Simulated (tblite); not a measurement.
# C5H12ClFGaN: the cost of one run

Programs: tblite 0.8.0 and PySCF 2.14.0, with density-fitted response routines of our own. Each step states its level of theory. These are calculated values for one molecule in the gas phase, unless marked as measured. Atoms are numbered from 0 throughout.

## Step 1: The molecule as given

21 atoms, charge 0, multiplicity 1; geometry from: force field or distance geometry start.

Bonds of the start (Å): C0–N1 1.43, N1–C2 1.43, N1–C3 1.43, C3–C4 1.45, C4–F5 1.39, C4–C6 1.50, C6–Ga7 2.01, Ga7–Cl8 2.16, Ga7–N1 1.93, C0–H9 1.12, C0–H10 1.11, C0–H11 1.10, C2–H12 1.13, C2–H13 1.12, C2–H14 1.11, C3–H15 1.14, C3–H16 1.12, C4–H17 1.12, C6–H18 1.10, C6–H19 1.11, Ga7–H20 1.57.

## Step 2: Optimising the geometry with GFN2-xTB

Job settings and geometry (Å):

```
{"job": {"kind": "relax", "xc": "GFN2-xTB", "basis": "xTB"}, "charge": 0, "multiplicity": 1}
C     -1.198500    -1.094700    -0.477200
N     -0.729600     0.085100     0.184100
C     -1.749300     0.943700     0.692600
C      0.264800    -0.242100     1.153800
C      1.517700    -0.742700     0.622600
F      1.561800    -2.132400     0.658500
C      1.892300    -0.172500    -0.717400
Ga     0.409600     1.167500    -0.928300
Cl     0.959400     2.978200     0.118400
H     -2.232100    -1.308800    -0.100700
H     -0.530200    -1.954100    -0.260900
H     -1.223000    -0.916900    -1.563900
H     -2.626000     0.355200     1.085500
H     -2.132600     1.534800    -0.178100
H     -1.409800     1.601300     1.525500
H     -0.176900    -1.022000     1.853200
H      0.441400     0.641500     1.824100
H      2.335500    -0.422000     1.311800
H      2.877300     0.310700    -0.715800
H      1.854700    -0.926600    -1.533300
H     -0.115500     1.333600    -2.400100
```

Run with:

```sh
> OMP_NUM_THREADS=1 python probes_run.py task.json out
```

One launch serves the whole session: the jobs run in the order shown.

Q: Estimate the wall time of this first job on 1 thread of Arm Neoverse V2, shared host.

About 1.6 s.
